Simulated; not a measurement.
CH5ClSSn, SMILES C[S][SnH2][Cl]: vertical energies of changing the electron count, run with the Python package of the program (0.2.0).

`ch5clssn_ip.py`
```python
"""Vertical ionisation energy and electron affinity of CH5ClSSn."""

import dft as az


def energy_of(molecule, charge=0, unpaired=0):
    calc = (
        molecule.calculation()
        .basis(gaussian="def2-SVPD")
        .functional("R2SCAN0")
    )
    if charge:
        calc = calc.charge(charge)
    if unpaired:
        calc = calc.spin("collinear", total=unpaired)
    report = calc.run(threads=1, pin="off").report
    if report["published_state_doubts"]:
        print("  doubts:", report["published_state_doubts"])
    return report["free_energy_ev"]

molecule = (
    az.Crystal.molecule()
    .atom("C", (0.0319, 1.2988, -0.8363))
    .atom("S", (1.4094, 0.246, -0.6058))
    .atom("Sn", (0.1647, -1.2559, 0.8332))
    .atom("Cl", (-1.4991, -2.2347, -0.3545))
    .atom("H", (-0.8453, 0.7752, -1.3414))
    .atom("H", (-0.3502, 1.7702, 0.1262))
    .atom("H", (0.3041, 2.1852, -1.5072))
    .atom("H", (1.3161, -2.4892, 1.4224))
    .atom("H", (-0.4432, -0.3419, 2.2463))
)

# delta-SCF style differences, no relaxation
parent = energy_of(molecule, 0, 0)
cation = energy_of(molecule, 1, 1)
print(f"E(N)   = {parent:.5f} eV")
print(f"E(N-1) = {cation:.5f} eV  (1 unpaired)")
print(f"vertical ionisation energy {cation - parent:.3f} eV")
anion = energy_of(molecule, -1, 1)
print(f"E(N+1) = {anion:.5f} eV  (1 unpaired)")
print(f"vertical electron affinity {parent - anion:.3f} eV" + ("" if anion < parent else " (unbound in this basis)"))
print(f"fundamental gap IP - EA = {cation + anion - 2 * parent:.3f} eV")
```

What does it cost to change the electron count at this fixed geometry?

At this unrelaxed geometry removing an electron costs 9.08 eV and an added one is unbound in this basis (by 0.02 eV).

The output:

```console
$ python ch5clssn_ip.py
E(N)   = -30300.20511 eV
E(N-1) = -30291.12753 eV  (1 unpaired)
vertical ionisation energy 9.078 eV
E(N+1) = -30300.18386 eV  (1 unpaired)
vertical electron affinity -0.021 eV (unbound in this basis)
fundamental gap IP - EA = 9.099 eV
```

Reading the output:
- Total energies depend on the basis set; only differences at equal settings carry meaning.
- The geometry is a force-field or estimated start, not a minimum of this method, and the basis set is short of its limit. All parts are taken at fixed geometry, without zero-point energy. At an unrelaxed start these energies can be a whole eV from those at the minimum, and a small affinity can change sign.
- def2 sets replace the cores of elements past krypton by effective core potentials.
- A negative electron affinity means that the anion is unbound here; its size hangs on the basis and tends to about zero as the basis grows, and so does its part in any gap built on it.
- Timing: 94 s on 1 thread of Arm Neoverse V1 (shared host), peak memory 0.66 GiB.
